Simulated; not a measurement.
# CH₃BIN with the probe H: a probe moved round a molecule, part 2 of 2

A grid of calculations on CH₃BIN (SMILES C=NBI) with the probe H, to see where the energy is lowest and how it rises around there.

UKS PBE-D4/def2-SVP. The steps go on from the part before.

**5. Point (−1.92 Å, 1.92 Å)**

File input.yaml:

```yaml
crystal:
  periodic: [false, false, false]
  atoms:
    - { symbol: C, position_ang: [-1.894352, 0.429381, 0.000265] }
    - { symbol: "N", position_ang: [-0.774483, -0.140665, -0.000511] }
    - { symbol: B, position_ang: [0.437725, -0.751996, 0.000247] }
    - { symbol: I, position_ang: [2.23111, 0.46328, -1.0e-06] }
    - { symbol: H, position_ang: [-2.412326, 0.696179, 0.94869] }
    - { symbol: H, position_ang: [-2.414185, 0.695119, -0.94745] }
    - { symbol: H, position_ang: [0.55037, -1.958323, 0.000853] }
    - { symbol: H, position_ang: [-1.92, 1.92, 0.0] }
magnetization:
  spin_polarized: true
  initial_magnetization: 1
basis:
  gaussian: { orbitals: def2-SVP }
hamiltonian:
  xc: pbe
  dispersion: d4
output:
  forces: true
```

Launch:

```console
$ dft run input.yaml --threads 1 --pin off --max-ram 2560MiB --backend cpu --events-out ev --progress --plain --runs-dir out
```

What it wrote:

```text
Warning: RAYON_NUM_THREADS=1 ignored (pool sized by the plan → 1); use --threads N
Engine: dft, aarch64-unknown-linux-gnu
Functional definition: PBE
  parameter kappa = 0.804
  parameter beta = 0.06672455060314922
  exchange = pbe_x(kappa = kappa, mu = beta*pi^2/3)
  correlation = pbe_c(beta = beta)
1032 factors; their error is unknown
mean field evaluation 1: about -11339.4547 eV, gradient 5.8e1 eV
mean field evaluation 2: about -11172.6259 eV, gradient 1.6e2 eV
mean field evaluation 4: about -11358.9582 eV, gradient 1.6e1 eV
mean field evaluation 8: about -11360.4466 eV, gradient 1.8e-1 eV
mean field evaluation 16: about -11360.4225 eV, gradient 9.7e-4 eV
mean field -11360.42248214 eV, -417.4878258476 hartree, gradient 1.5e-5 eV, S^2 0.762171; 2 other end points of the search recorded, 0 dependent functions left out
the calculation of the forces begins
reference -11360.42251586 eV, -417.4878270870 hartree; 24, 23 occupied and 64, 65 virtual orbitals, 1032 factors
Total energy: -11360.58820330 eV, -417.4939159881 hartree
Atom 0 at    -1.894352     0.429381     0.000265 Å, force    -2.398302     4.104679    -0.000471 eV/Å
Atom 1 at    -0.774483    -0.140665    -0.000511 Å, force     3.097444    -1.661144    -0.000328 eV/Å
Atom 2 at     0.437725    -0.751996     0.000247 Å, force    -0.681043     0.167834    -0.000925 eV/Å
Atom 3 at     2.231110     0.463280    -0.000001 Å, force     0.138289     0.098282    -0.000219 eV/Å
Atom 4 at    -2.412326     0.696179     0.948690 Å, force    -0.499250    -0.880757     0.183349 eV/Å
Atom 5 at    -2.414185     0.695119    -0.947450 Å, force    -0.498333    -0.879461    -0.180446 eV/Å
Atom 6 at     0.550370    -1.958323     0.000853 Å, force     0.088956    -0.075893     0.000313 eV/Å
Atom 7 at    -1.920000     1.920000     0.000000 Å, force     0.752238    -0.873540    -0.001274 eV/Å
Dipole moment:    -0.647399     0.167104     0.000270 e Å
```

Run time: 4.9 s. Hardware: 1 thread of Arm Neoverse V2, shared host; peak memory 0.14 GiB.

On the map this point reads −3.4 kcal/mol.

**6. The run at (2.88 Å, 3.84 Å)**

input.yaml, as its differences from that of step 5:

```diff
@@ -10,3 +10,3 @@
     - { symbol: H, position_ang: [0.55037, -1.958323, 0.000853] }
-    - { symbol: H, position_ang: [-1.92, 1.92, 0.0] }
+    - { symbol: H, position_ang: [2.88, 3.84, 0.0] }
 magnetization:
```

Launch:

```console
$ dft run input.yaml --threads 1 --pin off --max-ram 2560MiB --backend cpu --events-out ev --progress --plain --runs-dir out
```

What it wrote:

```text
Warning: RAYON_NUM_THREADS=1 ignored (pool sized by the plan → 1); use --threads N
Engine: dft, aarch64-unknown-linux-gnu
Functional definition: PBE
  parameter kappa = 0.804
  parameter beta = 0.06672455060314922
  exchange = pbe_x(kappa = kappa, mu = beta*pi^2/3)
  correlation = pbe_c(beta = beta)
1032 factors; their error is unknown
mean field evaluation 1: about -11342.8210 eV, gradient 5.1e1 eV
mean field evaluation 2: about -11241.8016 eV, gradient 1.2e2 eV
mean field evaluation 4: about -11345.6517 eV, gradient 2.5e1 eV
mean field evaluation 8: about -11360.3102 eV, gradient 1.6e0 eV
mean field evaluation 16: about -11360.3010 eV, gradient 5.3e-3 eV
mean field -11360.30097401 eV, -417.4833605064 hartree, gradient 2.3e-5 eV, S^2 0.750121; 0 other end points of the search recorded, 0 dependent functions left out
the calculation of the forces begins
reference -11360.30101619 eV, -417.4833620562 hartree; 24, 23 occupied and 64, 65 virtual orbitals, 1032 factors
Total energy: -11360.45487915 eV, -417.4890164159 hartree
Atom 0 at    -1.894352     0.429381     0.000265 Å, force    -0.003078     0.001941    -0.000818 eV/Å
Atom 1 at    -0.774483    -0.140665    -0.000511 Å, force     0.006570    -0.003138     0.001087 eV/Å
Atom 2 at     0.437725    -0.751996     0.000247 Å, force    -0.010261    -0.003030    -0.000629 eV/Å
Atom 3 at     2.231110     0.463280    -0.000001 Å, force     0.002979     0.001340    -0.000282 eV/Å
Atom 4 at    -2.412326     0.696179     0.948690 Å, force     0.000069    -0.000657     0.000040 eV/Å
Atom 5 at    -2.414185     0.695119    -0.947450 Å, force     0.000804     0.000026     0.000250 eV/Å
Atom 6 at     0.550370    -1.958323     0.000853 Å, force     0.001042    -0.000234     0.000352 eV/Å
Atom 7 at     2.880000     3.840000     0.000000 Å, force     0.001875     0.003752     0.000001 eV/Å
Dipole moment:    -0.656270     0.095573     0.000255 e Å
```

It took 3.9 s on 1 thread of Arm Neoverse V2, shared host; peak memory 0.14 GiB.

Energy on the map's scale: −0.36 kcal/mol.

**7. Grid point (3.84 Å, 1.92 Å)**

input.yaml, as its differences from that of step 6:

```diff
@@ -10,3 +10,3 @@
     - { symbol: H, position_ang: [0.55037, -1.958323, 0.000853] }
-    - { symbol: H, position_ang: [2.88, 3.84, 0.0] }
+    - { symbol: H, position_ang: [3.84, 1.92, 0.0] }
 magnetization:
```

Launch:

```console
$ dft run input.yaml --threads 1 --pin off --max-ram 2560MiB --backend cpu --events-out ev --progress --plain --runs-dir out
```

What it wrote:

```text
Warning: RAYON_NUM_THREADS=1 ignored (pool sized by the plan → 1); use --threads N
Engine: dft, aarch64-unknown-linux-gnu
Functional definition: PBE
  parameter kappa = 0.804
  parameter beta = 0.06672455060314922
  exchange = pbe_x(kappa = kappa, mu = beta*pi^2/3)
  correlation = pbe_c(beta = beta)
1032 factors; their error is unknown
mean field evaluation 1: about -11346.4570 eV, gradient 4.8e1 eV
mean field evaluation 2: about -11252.0077 eV, gradient 1.2e2 eV
mean field evaluation 4: about -11358.2296 eV, gradient 1.8e1 eV
mean field evaluation 8: about -11360.2569 eV, gradient 2.3e-1 eV
mean field evaluation 16: about -11360.2316 eV, gradient 8.8e-4 eV
mean field -11360.23160827 eV, -417.4808113623 hartree, gradient 8.1e-5 eV, S^2 0.756403; 0 other end points of the search recorded, 0 dependent functions left out
the calculation of the forces begins
reference -11360.23164698 eV, -417.4808127851 hartree; 24, 23 occupied and 64, 65 virtual orbitals, 1032 factors
Total energy: -11360.38906726 eV, -417.4865978737 hartree
Atom 0 at    -1.894352     0.429381     0.000265 Å, force    -0.167593     0.115081    -0.000752 eV/Å
Atom 1 at    -0.774483    -0.140665    -0.000511 Å, force     0.350896    -0.231097     0.001249 eV/Å
Atom 2 at     0.437725    -0.751996     0.000247 Å, force    -0.826868    -0.176877    -0.000824 eV/Å
Atom 3 at     2.231110     0.463280    -0.000001 Å, force     0.479842     0.199383    -0.000324 eV/Å
Atom 4 at    -2.412326     0.696179     0.948690 Å, force     0.006386    -0.002033    -0.007532 eV/Å
Atom 5 at    -2.414185     0.695119    -0.947450 Å, force     0.007109    -0.001384     0.007806 eV/Å
Atom 6 at     0.550370    -1.958323     0.000853 Å, force     0.082381     0.002349     0.000358 eV/Å
Atom 7 at     3.840000     1.920000     0.000000 Å, force     0.067848     0.094577     0.000019 eV/Å
Dipole moment:    -0.677792     0.061441     0.000258 e Å
```

Run time: 3.5 s. Hardware: 1 thread of Arm Neoverse V2, shared host; peak memory 0.14 GiB.

That is 1.2 kcal/mol from the zero.

**8. All points together**

109 points were computed, and 12 have no value (skipped by design, atoms too close, or no result). Energies in kcal/mol, from molecule and probe far apart, each relaxed in its own basis (no counterpoise correction):

| y of the probe's H atom (Å) ↓, x of the probe's H atom (Å) → | −4.80 | −3.84 | −2.88 | −1.92 | −0.96 | 0.00 | 0.96 | 1.92 | 2.88 | 3.84 | 4.80 |
| --- | --- | --- | --- | --- | --- | --- | --- | --- | --- | --- | --- |
| 4.80 | −0.1 | −0.1 | −0.1 | −0.1 | −0.2 | −0.2 | −0.2 | −0.2 | −0.2 | −0.2 | −0.1 |
| 3.84 | −0.1 | −0.2 | −0.3 | −0.4 | −0.4 | −0.5 | −0.4 | −0.3 | −0.4 | −0.4 | −0.2 |
| 2.88 | −0.3 | −0.2 | 0.4 | 0.2 | −0.3 | −0.7 | −0.3 | 1.2 | 0.5 | −0.2 | −0.4 |
| 1.92 | −0.2 | 2.3 | 11.4 | −3.4 | 2.9 | 4.0 | 6.6 | 36.3 | 14.8 | 1.2 | −0.2 |
| 0.96 | 0.1 | 9.0 | 76.3 | – | 31.7 | 14.4 | 64.6 | – | – | 7.2 | 0.2 |
| 0.00 | −0.1 | 5.0 | 8.2 | – | – | – | – | – | – | 10.1 | 0.3 |
| −0.96 | −0.4 | 0.4 | −1.4 | 20.3 | 39.4 | – | – | 59.9 | 23.9 | 3.4 | −0.1 |
| −1.92 | −0.3 | −0.4 | 0.5 | 5.4 | 13.3 | 84.9 | – | 13.3 | 1.3 | −0.2 | −0.4 |
| −2.88 | −0.1 | −0.3 | −0.4 | −0.1 | 2.0 | 5.5 | 4.9 | 1.9 | −0.3 | −0.4 | −0.3 |
| −3.84 | −0.1 | −0.1 | −0.2 | −0.3 | −0.1 | 0.4 | 0.3 | −0.1 | −0.3 | −0.2 | −0.1 |
| −4.80 | 0.0 | −0.1 | −0.1 | −0.2 | −0.2 | −0.2 | −0.2 | −0.2 | −0.2 | −0.1 | −0.1 |

The charge on the probe (e) at each point:

```
y of the probe's H atom (Å) ↓, x of the probe's H atom (Å) →  −4.80  −3.84  −2.88  −1.92  −0.96   0.00   0.96   1.92   2.88   3.84   4.80
                                                        4.80   0.00   0.00   0.00   0.00   0.00   0.00   0.00   0.00   0.00   0.00   0.00
                                                        3.84   0.00   0.00   0.00   0.00   0.00   0.00  −0.01  −0.01   0.00   0.00   0.00
                                                        2.88   0.00   0.01   0.01   0.01   0.01  −0.01  −0.06  −0.09  −0.05   0.00   0.00
                                                        1.92   0.01   0.01  −0.01   0.04   0.01  −0.07  −0.15   0.00  −0.06  −0.02   0.01
                                                        0.96   0.01  −0.01   0.18      –   0.11   0.13   0.05      –      –  −0.04   0.00
                                                        0.00   0.01   0.01   0.04      –      –      –      –      –      –  −0.06  −0.03
                                                       −0.96   0.00   0.01   0.02   0.16   0.12      –      –   0.10   0.00  −0.13  −0.02
                                                       −1.92   0.00   0.00   0.00  −0.03  −0.02   0.16      –  −0.05  −0.07  −0.03  −0.01
                                                       −2.88   0.00   0.00   0.00   0.00  −0.02  −0.09  −0.08  −0.01   0.00   0.00   0.00
                                                       −3.84   0.00   0.00   0.00   0.00   0.00   0.00   0.00   0.00   0.00   0.00   0.00
                                                       −4.80   0.00   0.00   0.00   0.00   0.00   0.00   0.00   0.00   0.00   0.00   0.00
```

**9. Results**

The summary covers parts 1 to 2.

```
                                            quantity                                                                             value
                                        lowest point                          (−1.92 Å, 1.92 Å) [nearest 1 C at 1.49 Å], −3.4 kcal/mol
highest computed point (blank points may lie higher)                                 (0.00 Å, −1.92 Å), 88.4 kcal/mol above the lowest
                             charge on the probe (e)  −0.15 at (0.96 Å, 1.92 Å) to 0.18 at (−2.88 Å, 0.96 Å); 0.04 at the lowest point
                             time for the whole task                                                   11 min on 1 thread, shared host
```

What this shows: The lowest computed point is at (−1.92 Å, 1.92 Å) [nearest 1 C at 1.49 Å], −3.4 kcal/mol from molecule and probe far apart, each relaxed in its own basis (no counterpoise correction). The grid is coarse, so the lowest point of the scanned range may lie between grid points; coordinates that were held can hide deeper minima. The highest computed point, (0.00 Å, −1.92 Å) [nearest 1 H at 0.55 Å], lies 88.4 kcal/mol above the lowest. Between some neighbouring points the energy changes steeply, from close contacts of the rigid frames or a change of state; the map doesn't tell which. No counterpoise correction was made, so wells between separate parts tend to come out somewhat too deep.
